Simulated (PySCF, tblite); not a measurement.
# C3H8AlFS: geometry, infrared bands and NMR shifts

Wanted: the infrared bands and NMR shifts of C3H8AlFS (`C=C[S@@+](C)[AlH2-][F]`), by calculation.

The runs use tblite 0.8.0 and PySCF 2.14.0, with density-fitted response routines of our own; the level of theory stands in each step. All values are computed, except where a source is named. Atoms are numbered from 0 throughout.

## (1) The molecule as given

14 atoms, charge 0, multiplicity 1; geometry from: force field or distance geometry start.

Bonds of the start (Å): C0–C1 1.35, C1–S2 1.72, S2–C3 1.78, S2–Al4 2.21, Al4–F5 1.80, C0–H6 1.08, C0–H7 1.08, C1–H8 1.11, C3–H9 1.13, C3–H10 1.09, C3–H11 1.12, Al4–H12 1.60, Al4–H13 1.60.

## (2) Geometry optimisation with GFN2-xTB

The job: settings as JSON, then the geometry in Å.

```
{"job": {"kind": "relax", "xc": "GFN2-xTB", "basis": "xTB"}, "charge": 0, "multiplicity": 1}
C      2.012700    -0.182300    -0.401800
C      1.552400     0.246200     0.788100
S     -0.145500     0.236100     1.049800
C     -0.970300     1.719600     0.519800
Al    -1.173900    -1.610700     0.398800
F     -0.602100    -3.067700     1.283400
H      3.061900    -0.208100    -0.646800
H      1.277100    -0.488000    -1.130300
H      2.275600     0.562300     1.564100
H     -1.672800     2.003000     1.353000
H     -0.301400     2.546000     0.283800
H     -1.639200     1.426800    -0.328100
H     -0.941400    -1.788300    -1.172300
H     -2.733700    -1.395300     0.696100
```

The run is started by

```sh
> OMP_NUM_THREADS=1 python probes_run.py task.json out
```

The driver reads the jobs from task.json and runs them one after another.

Standard output:

```text
step      E/eV     max force
  0    -532.72510    4.251
  1    -533.20279    2.855
  2    -533.50046    1.983
  3    -533.60760    1.039
  4    -533.67656    0.592
  5    -533.70017    0.346
  6    -533.71479    0.291
  7    -533.73006    0.315
  8    -533.74314    0.344
  9    -533.75617    0.275
 10    -533.76852    0.352
 11    -533.78318    0.362
 12    -533.79826    0.335
 13    -533.80917    0.225
 14    -533.81516    0.190
 15    -533.81966    0.178
 16    -533.82457    0.151
 17    -533.83026    0.239
 18    -533.83784    0.258
 19    -533.84673    0.292
 20    -533.85516    0.330
 21    -533.86225    0.242
 22    -533.86790    0.221
 23    -533.87307    0.181
 24    -533.87885    0.198
 25    -533.88408    0.185
 26    -533.88884    0.174
 27    -533.89403    0.198
 28    -533.90046    0.237
 29    -533.90723    0.233
 30    -533.91219    0.180
 31    -533.91531    0.138
 32    -533.91778    0.138
 33    -533.92070    0.152
 34    -533.92430    0.178
 35    -533.92763    0.162
 36    -533.93037    0.152
 37    -533.93329    0.161
 38    -533.93686    0.213
 39    -533.94001    0.127
 40    -533.94242    0.126
 41    -533.94442    0.188
 42    -533.94761    0.254
 43    -533.95184    0.252
 44    -533.95673    0.198
 45    -533.96028    0.154
 46    -533.96251    0.127
 47    -533.96427    0.135
 48    -533.96618    0.138
 49    -533.96818    0.167
 50    -533.96988    0.121
 51    -533.97102    0.093
 52    -533.97186    0.086
 53    -533.97278    0.119
 54    -533.97413    0.152
 55    -533.97627    0.143
 56    -533.97915    0.134
 57    -533.98206    0.139
 58    -533.98550    0.159
 59    -533.98933    0.227
 60    -533.99524    0.253
 61    -534.00301    0.359
 62    -534.01468    0.327
 63    -534.02613    0.350
 64    -534.03585    0.285
 65    -534.04186    0.442
 66    -534.04967    0.317
 67    -534.05701    0.158
 68    -534.06516    0.211
 69    -534.07086    0.243
 70    -534.07707    0.208
 71    -534.08318    0.218
 72    -534.08637    0.240
 73    -534.09109    0.143
 74    -534.09263    0.212
 75    -534.09484    0.125
 76    -534.09652    0.147
 77    -534.09890    0.194
 78    -534.10050    0.107
 79    -534.10148    0.077
 80    -534.10231    0.065
 81    -534.10284    0.058
 82    -534.10317    0.060
 83    -534.10347    0.044
 84    -534.10382    0.050
 85    -534.10415    0.039
 86    -534.10438    0.036
 87    -534.10450    0.025
 88    -534.10458    0.022
 89    -534.10467    0.025
 90    -534.10478    0.030
 91    -534.10493    0.030
 92    -534.10512    0.044
 93    -534.10531    0.048
 94    -534.10550    0.044
 95    -534.10572    0.041
 96    -534.10599    0.041
 97    -534.10627    0.041
 98    -534.10644    0.028
 99    -534.10653    0.027
100    -534.10660    0.025
101    -534.10672    0.035
102    -534.10689    0.048
103    -534.10707    0.041
104    -534.10720    0.026
105    -534.10729    0.024
106    -534.10737    0.031
107    -534.10752    0.051
108    -534.10777    0.063
109    -534.10807    0.055
110    -534.10826    0.025
111    -534.10831    0.017
112    -534.10833    0.015
113    -534.10835    0.014
114    -534.10840    0.018
115    -534.10847    0.020
116    -534.10853    0.015
117    -534.10856    0.010
118    -534.10858    0.010
119    -534.10860    0.013
120    -534.10863    0.016
121    -534.10868    0.018
122    -534.10874    0.022
123    -534.10881    0.028
124    -534.10889    0.029
125    -534.10899    0.025
126    -534.10913    0.027
127    -534.10926    0.022
128    -534.10933    0.014
129    -534.10936    0.012
130    -534.10937    0.008
```

Hardware: 1 thread of Arm Neoverse V2, shared host.

Relaxation path: (not every step is listed)

```csv
step,energy from step 0 (eV),largest force (eV/Å)
0,0.0000,4.2506
1,-0.4777,2.8550
2,-0.7754,1.9827
3,-0.8825,1.0389
4,-0.9515,0.5919
5,-0.9751,0.3456
6,-0.9897,0.2909
7,-1.0050,0.3150
8,-1.0180,0.3444
19,-1.1216,0.2915
30,-1.1871,0.1800
41,-1.2193,0.1882
52,-1.2468,0.0856
63,-1.3010,0.3501
74,-1.3675,0.2115
85,-1.3791,0.0387
96,-1.3809,0.0415
107,-1.3824,0.0505
118,-1.3835,0.0102
125,-1.3839,0.0246
126,-1.3840,0.0266
127,-1.3842,0.0222
128,-1.3842,0.0139
129,-1.3843,0.0122
130,-1.3843,0.0081
```

Distances of close pairs at the start and the end, largest changes first:

```csv
bond,before (Å),after (Å),change (Å)
S2–Al4,2.212,2.496,+0.285
Al4–F5,1.798,1.653,-0.145
Al4–H13,1.602,1.544,-0.059
Al4–H12,1.598,1.549,-0.049
C1–S2,1.718,1.761,+0.043
C3–H9,1.126,1.086,-0.040
S2–C3,1.778,1.810,+0.032
C3–H11,1.119,1.089,-0.030
```

The final coordinates are the input of the step that follows.

## (3) Harmonic vibrations with GFN2-xTB

The job: settings as JSON, then the geometry in Å.

```
{"job": {"kind": "ir", "xc": "GFN2-xTB", "basis": "xTB"}, "charge": 0, "multiplicity": 1}
C      1.791572     0.174580    -0.420887
C      1.368293    -0.076217     0.804950
S     -0.144087     0.443761     1.542735
C     -0.914988     1.492670     0.284453
Al    -1.163861    -1.631992     0.602638
F     -0.284399    -2.740785     1.456477
H      2.745032    -0.199673    -0.751418
H      1.230653     0.753249    -1.133454
H      1.946595    -0.650467     1.513266
H     -1.803487     1.912623     0.745639
H     -0.227233     2.288204     0.015074
H     -1.193126     0.894764    -0.582086
H     -0.754552    -1.386993    -0.870782
H     -2.597092    -1.274195     1.051254
```

Standard output:

```text
mode    cm-1     km/mol
  1      43.8      0.05
  2      91.9      0.02
  3     117.4      0.66
  4     146.6      3.23
  5     154.0      2.72
  6     186.9      0.08
  7     230.4      0.40
  8     273.0     28.15
  9     414.7      0.28
 10     445.5     81.80
 11     489.9     16.05
 12     559.5      9.45
 13     670.7    172.79
 14     701.7    232.13
 15     727.3    149.07
 16     739.5     14.65
 17     831.5    324.61
 18     858.2     12.51
 19     939.5      4.13
 20     941.6      5.93
 21     973.3     31.48
 22    1007.5     19.69
 23    1231.5      9.57
 24    1306.5      1.27
 25    1380.3      1.27
 26    1430.2      7.61
 27    1437.9      7.18
 28    1650.8     26.73
 29    1752.4    303.00
 30    1793.6    183.98
 31    2987.3      0.47
 32    3043.2      1.28
 33    3057.0      0.59
 34    3077.7      0.83
 35    3112.5      1.22
 36    3140.1     12.85
```

Which atoms move in the most intense modes:

```csv
cm⁻¹,km/mol,atoms
446,81.8,"H13 46 %, H12 38 %, Al4 10 %"
671,172.8,"C1 26 %, H12 22 %, S2 18 %"
702,232.1,"H12 35 %, H13 22 %, F5 12 %, C1 10 %"
727,149.1,"H12 25 %, F5 24 %, H13 18 %, C3 12 %"
832,324.6,"H12 32 %, H13 27 %, Al4 25 %, F5 15 %"
973,31.5,"H8 50 %, H7 43 %"
1752,303.0,H12 90 %
1794,184.0,H13 91 %
```

## (4) Shielding tensors: PBE0/pcSseg-1

Same as in step 3 but for these lines:

```diff
@@ -1,2 +1,2 @@
-{"job": {"kind": "ir", "xc": "GFN2-xTB", "basis": "xTB"}, "charge": 0, "multiplicity": 1}
+{"job": {"kind": "nmr", "xc": "PBE0", "basis": "pcSseg-1"}, "charge": 0, "multiplicity": 1}
 C      1.791572     0.174580    -0.420887
```

Level: GIAO PBE0/pcSseg-1 NMR shielding, non-relativistic, gas phase.

Standard output:

```text
coarse grid: 12552 points
cycle   1  E = -858.9643615652  dE =  3.803e-01  |g| = 6.597e-01  |ddm| = 3.321e+00
cycle   2  E = -858.8611140956  dE =  1.032e-01  |g| = 1.062e+00  |ddm| = 1.288e+00
cycle   3  E = -859.0434139634  dE = -1.823e-01  |g| = 5.974e-02  |ddm| = 8.231e-01
cycle   4  E = -859.0440527024  dE = -6.387e-04  |g| = 2.993e-02  |ddm| = 7.623e-02
cycle   5  E = -859.0442560043  dE = -2.033e-04  |g| = 8.695e-03  |ddm| = 3.093e-02
cycle   6  E = -859.0442740916  dE = -1.809e-05  |g| = 2.596e-03  |ddm| = 1.033e-02
cycle   7  E = -859.0442755400  dE = -1.448e-06  |g| = 9.601e-04  |ddm| = 2.669e-03
final grid: 111840 points
cycle   8  E = -859.0882254201  dE = -3.295e-05  |g| = 8.576e-03  |ddm| = 2.680e-02
cycle   9  E = -859.0882124942  dE =  1.293e-05  |g| = 1.108e-02  |ddm| = 1.672e-02
cycle  10  E = -859.0882432268  dE = -3.073e-05  |g| = 1.155e-03  |ddm| = 1.067e-02
cycle  11  E = -859.0882435675  dE = -3.406e-07  |g| = 3.346e-04  |ddm| = 1.264e-03
cycle  12  E = -859.0882435948  dE = -2.735e-08  |g| = 6.358e-05  |ddm| = 3.129e-04
cycle  13  E = -859.0882435958  dE = -9.809e-10  |g| = 1.844e-05  |ddm| = 9.199e-05
converged SCF energy = -859.0882435958

GIAO shielding tensors (ppm)
atom      isotropic    diamagn.    paramagn.     s11        s22        s33       span
  0 C       63.159     255.996    -192.837    -49.986     61.685    177.778    227.764
  1 C       48.353     262.161    -213.808    -64.451     61.097    148.413    212.864
  2 S      530.545    1059.045    -528.499    423.874    466.952    700.811    276.937
  3 C      170.626     254.023     -83.397    160.903    164.091    186.883     25.980
  4 Al     413.496     793.581    -380.086    369.401    386.146    484.940    115.539
  5 F      365.473     469.012    -103.539    293.800    389.368    413.252    119.453
  6 H       25.690      29.242      -3.552     23.032     24.570     29.470      6.438
  7 H       26.308      32.928      -6.620     22.440     24.757     31.726      9.287
  8 H       25.071      31.043      -5.971     22.883     24.260     28.072      5.188
  9 H       29.426      29.705      -0.278     24.503     26.064     37.712     13.209
 10 H       29.571      30.742      -1.170     24.932     26.700     37.082     12.150
 11 H       28.977      31.955      -2.977     23.878     27.687     35.367     11.489
 12 H       27.973      30.839      -2.865     24.696     28.190     31.034      6.338
 13 H       27.334      29.678      -2.344     23.598     25.522     32.881      9.282
```

Run time: 17 s. Hardware: 1 thread of Arm Neoverse V2, shared host; peak memory 0.73 GiB.

The references, computed at this level on geometries of the same kind, shield at (ppm): 1H TMS 31.72, 13C TMS 186.9, 19F CFCl3 170.9, 33S CS2 504, 27Al AlH4- 490.0. Their shielding less the atom's gives the shift. The references are single molecules in the gas phase, so shifts against H2O, NH3, PH3, H3PO4 or CFCl3 are not on the usual liquid scales and can be off by tens of ppm. Shifts against hydride references such as AlH4− lie on their own scale. Atoms listed in one row are averaged.

```csv
atoms,environment,σ (ppm),δ (ppm)
C1,alkene CH,48.4,138.6
C0,terminal =CH2 carbon,63.2,123.8
C3,methyl carbon bonded to S,170.6,16.3
H8,hydrogen on an alkene CH,25.07,6.65
H6,hydrogen on a terminal =CH2 carbon,25.69,6.03
H7,hydrogen on a terminal =CH2 carbon,26.31,5.41
H13,"hydrogen on an aluminium bonded to F, S",27.33,4.38
H12,"hydrogen on an aluminium bonded to F, S",27.97,3.74
"H9, H10, H11",hydrogen on a methyl carbon bonded to S,29.33,2.39
S2,"sulfur bonded to 2 C, Al",531,-27
Al4,"aluminium bonded to F, S, 2 H",413.5,76.5
F5,fluorine bonded to Al,365.5,-194.5
```

Charges from the same density, by scheme (e):

```csv
atoms,Mulliken,IAO,Hirshfeld,ESP fit
C0,-0.11,-0.31,-0.08,-0.39
C1,-0.33,-0.26,-0.04,-0.14
S2,0.00,0.31,0.18,-0.02
C3,-0.39,-0.51,-0.10,-0.34
Al4,0.96,0.82,0.39,0.94
F5,-0.53,-0.59,-0.32,-0.47
```

Mayer bond orders: C0–C1 1.94, C1–S2 0.99, S2–C3 0.98, S2–Al4 0.28, Al4–F5 0.82.

## (5) What came out

```
                                                              quantity                                   value
                             strongest single infrared mode (GFN2-xTB)                    832 cm⁻¹, 325 km/mol
                                          zero-point energy (GFN2-xTB)                           60.0 kcal/mol
                                13C shifts against TMS (PBE0/pcSseg-1)                  138.6, 123.8, 16.3 ppm
1H shifts against TMS (PBE0/pcSseg-1, means over atoms taken as alike)  6.65, 6.03, 5.41, 4.38, 3.74, 2.39 ppm
                                33S shifts against CS2 (PBE0/pcSseg-1)                                 -27 ppm
                             27Al shifts against AlH4- (PBE0/pcSseg-1)                                76.5 ppm
                              19F shifts against CFCl3 (PBE0/pcSseg-1)                              -194.5 ppm
```

Over 130 steps the energy fell by 1.384 eV; of the close pairs, S2–Al4 changed most, 2.212 to 2.496 Å. No mode is imaginary among the 36: a minimum at this level. The strongest single mode, at 832 cm⁻¹, moves mainly H12, H13 and Al4. Unscaled tight-binding wavenumbers are off by several per cent, some by more. Its intensities can rank the bands wrongly. C1 (alkene CH) lies farthest downfield among carbon, at 138.6 ppm; an sp2 carbon of a C=C bond. The most deshielded hydrogen is H8 (hydrogen on an alkene CH), at 6.65 ppm: olefinic region. At PBE0/pcSseg-1: Shielding is most anisotropic at S2 (span 277 ppm, paramagnetic term -528 ppm).
